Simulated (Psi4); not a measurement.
# SiHCl2O (SMILES [O][SiH](Cl)Cl) at UPBE/def2-QZVP (density fitting, sweep point 5)

What is the energy change on altering one bond length of SiHCl2O at UPBE/def2-QZVP (density fitting, sweep point 5)? 

The results are computed with Psi4 1.11.

## (1) The system as given

SiHCl2O has 5 atoms, charge 0, and is taken as a doublet. SMILES: `[O][SiH](Cl)Cl`. The shape is that of a PBE0-D4/def2-TZVP optimisation.

Bond lengths: O1–Si2 1.649 Å, Si2–Cl3 2.028 Å, Si2–Cl4 2.028 Å, Si2–H5 1.479 Å. Angles: O1–Si2–Cl3 111.9°, O1–Si2–Cl4 111.9°, Cl3–Si2–Cl4 108.4°, O1–Si2–H5 101.4°, Cl3–Si2–H5 111.6°, Cl4–Si2–H5 111.6°.

## (2) The energy at UPBE/def2-QZVP (density fitting, sweep point 5)

cl2hosi.dat

```
memory 1600 MB

molecule {
  0 2
  O      0.17404378    -1.35871308     2.86690350
  Si     0.15930391    -0.07558904     0.02815692
  Cl    -0.98964957     3.58027512     0.11489535
  Cl    -2.10156442    -1.99573976    -2.39957423
  H      2.85197467    -0.28931707    -0.68842723
  units au
  symmetry c1
}

set globals {
  basis def2-QZVP
  reference uks
  puream true
  scf_type df
  dft_radial_points 99
  dft_spherical_points 590
  maxiter 100
}

result, w = energy('pbe', return_wfn=True)
print_variables()
```

Started as:

```sh
$ psi4 cl2hosi.dat cl2hosi.out -n 1
```

cl2hosi.out:

```text
[...]
  Running in c1 symmetry.
[...]
  Nuclear repulsion =  266.665462402064918
[...]
  Multiplicity = 2
[...]
  Nalpha       = 29
  Nbeta        = 28
[...]
    Number of basis functions: 297
[...]
   @DF-UKS iter   1: -1284.70294069115039    3.31355e-01   3.71820e-03 ADIIS/DIIS
[...]
   @DF-UKS iter  18: -1285.28603317362490   -2.53573e-07   5.43595e-07 DIIS
[...]
   @S^2 Observed:                7.529314642E-01
[...]
    Orbital Energies [Eh]
    ---------------------
    Alpha Occupied:
       1A   -100.701474     2A   -100.701473     3A    -65.485518
       4A    -18.820507     5A     -9.213103     6A     -9.213101
       7A     -7.033722     8A     -7.033720     9A     -7.029090
      10A     -7.029088    11A     -7.027502    12A     -7.027500
      13A     -5.130225    14A     -3.542501    15A     -3.540240
      16A     -3.538104    17A     -0.920818    18A     -0.801872
      19A     -0.781903    20A     -0.498140    21A     -0.416029
      22A     -0.396860    23A     -0.382184    24A     -0.365593
      25A     -0.341845    26A     -0.323608    27A     -0.318203
      28A     -0.314309    29A     -0.292839
    Alpha Virtual:
[...]
  @DF-UKS Final Energy: -1285.28603317362490
   => Energetics <=
    Nuclear Repulsion Energy =            266.6654624020649180
    One-Electron Energy =               -2307.2123197486153003
    Two-Electron Energy =                 841.0485403773902817
    DFT Exchange-Correlation Energy =     -85.7877162044647434
    Empirical Dispersion Energy =           0.0000000000000000
    VV10 Nonlocal Energy =                  0.0000000000000000
    Total Energy =                      -1285.2860331736249009
[...]
 Multipole Moments:
 ------------------------------------------------------------------------------------
     Multipole            Electronic (a.u.)      Nuclear  (a.u.)        Total (a.u.)
 ------------------------------------------------------------------------------------
 L = 1.  Multiply by 2.5417464519 to convert [e a0] to [Debye]
 Dipole X            :         -2.4723689            2.5234885            0.0511196
 Dipole Y            :          1.0003891           -0.7906295            0.2097596
 Dipole Z            :         -1.1252106            0.6373724           -0.4878382
 Magnitude           :                                                    0.5334777
[...]
```

Run time: 96 s. Hardware: 1 thread of AMD EPYC 7R43 (Zen 3), shared host; peak memory 1.4 GiB.

## (3) The distorted shape, same level

calc.inp

```
memory 1600 MB

molecule {
  0 2
  O     -1.98011928    -1.18772877     3.44017838
  Si    -1.99485915     0.09539526     0.60143180
  Cl    -3.14381263     3.75125943     0.68817022
  Cl    -4.25572748    -1.82475545    -1.82629936
  H      2.85197467    -0.28931707    -0.68842723
  units au
  symmetry c1
}

set basis def2-QZVP
set reference uks
set puream true
set scf_type df
set dft_radial_points 99
set dft_spherical_points 590
set maxiter 100

E, wfn = energy("pbe", return_wfn=True)
```

Started as:

```sh
$ psi4 -n 1 calc.inp calc.out
```

calc.out:

```text
[...]
  Running in c1 symmetry.
[...]
  Nuclear repulsion =  262.388278496149383
[...]
  Multiplicity = 2
[...]
  Nalpha       = 29
  Nbeta        = 28
[...]
    Number of basis functions: 297
[...]
   @DF-UKS iter   1: -1284.66678899681710    2.25148e-01   3.74637e-03 ADIIS/DIIS
[...]
   @DF-UKS iter  13: -1285.21446943427600   -3.98868e-07   4.49502e-07 DIIS
[...]
   @S^2 Observed:                8.108938042E-01
[...]
    Orbital Energies [Eh]
    ---------------------
    Alpha Occupied:
       1A   -100.704310     2A   -100.704308     3A    -65.511232
       4A    -18.759617     5A     -9.215596     6A     -9.215593
       7A     -7.037097     8A     -7.037093     9A     -7.030604
      10A     -7.030601    11A     -7.029848    12A     -7.029845
      13A     -5.152031    14A     -3.564622    15A     -3.562413
      16A     -3.559519    17A     -0.855667    18A     -0.799406
      19A     -0.782125    20A     -0.484930    21A     -0.405409
      22A     -0.371013    23A     -0.358771    24A     -0.331675
      25A     -0.328551    26A     -0.318838    27A     -0.316334
      28A     -0.282982    29A     -0.258347
    Alpha Virtual:
[...]
  @DF-UKS Final Energy: -1285.21446943427600
   => Energetics <=
    Nuclear Repulsion Energy =            262.3882784961493826
    One-Electron Energy =               -2298.8356222715083277
    Two-Electron Energy =                 836.9024587257881649
    DFT Exchange-Correlation Energy =     -85.6695843847050185
    Empirical Dispersion Energy =           0.0000000000000000
    VV10 Nonlocal Energy =                  0.0000000000000000
    Total Energy =                      -1285.2144694342759976
[...]
 Multipole Moments:
 ------------------------------------------------------------------------------------
     Multipole            Electronic (a.u.)      Nuclear  (a.u.)        Total (a.u.)
 ------------------------------------------------------------------------------------
 L = 1.  Multiply by 2.5417464519 to convert [e a0] to [Debye]
 Dipole X            :         -3.1821470            3.6008073            0.4186603
 Dipole Y            :          1.2901613           -0.8761405            0.4140207
 Dipole Z            :         -1.4539837            0.3506718           -1.1033119
 Magnitude           :                                                    1.2505946
[...]
```

It took 65 s on 1 thread of AMD EPYC 7R43 (Zen 3), shared host; peak memory 1.3 GiB.

## (4) Summary of results

Level: UPBE/def2-QZVP (density fitting, sweep point 5).

| quantity | value |
| --- | --- |
| first shape: total energy | -1285.28603 Eh |
| first shape: dipole moment | 1.36 D |
| first shape: HOMO energy (highest over α and β) | -7.61 eV |
| first shape: LUMO energy (lowest over α and β) | -7.26 eV |
| first shape: ⟨S²⟩ | 0.753 |
| distorted shape: total energy | -1285.21447 Eh |
| distorted shape: dipole moment | 3.18 D |
| distorted shape: HOMO energy (highest over α and β) | -6.86 eV |
| distorted shape: LUMO energy (lowest over α and β) | -5.91 eV |
| distorted shape: ⟨S²⟩ | 0.811 |
| energy change with the Si2–H5 bond stretched from 1.479 to 2.662 Å | 1.947 eV |

**Reading.** With the Si2–H5 bond stretched from 1.479 to 2.662 Å the energy rises by 1.95 eV (188 kJ/mol). The first shape isn't relaxed at this level, so the change isn't measured from a minimum.
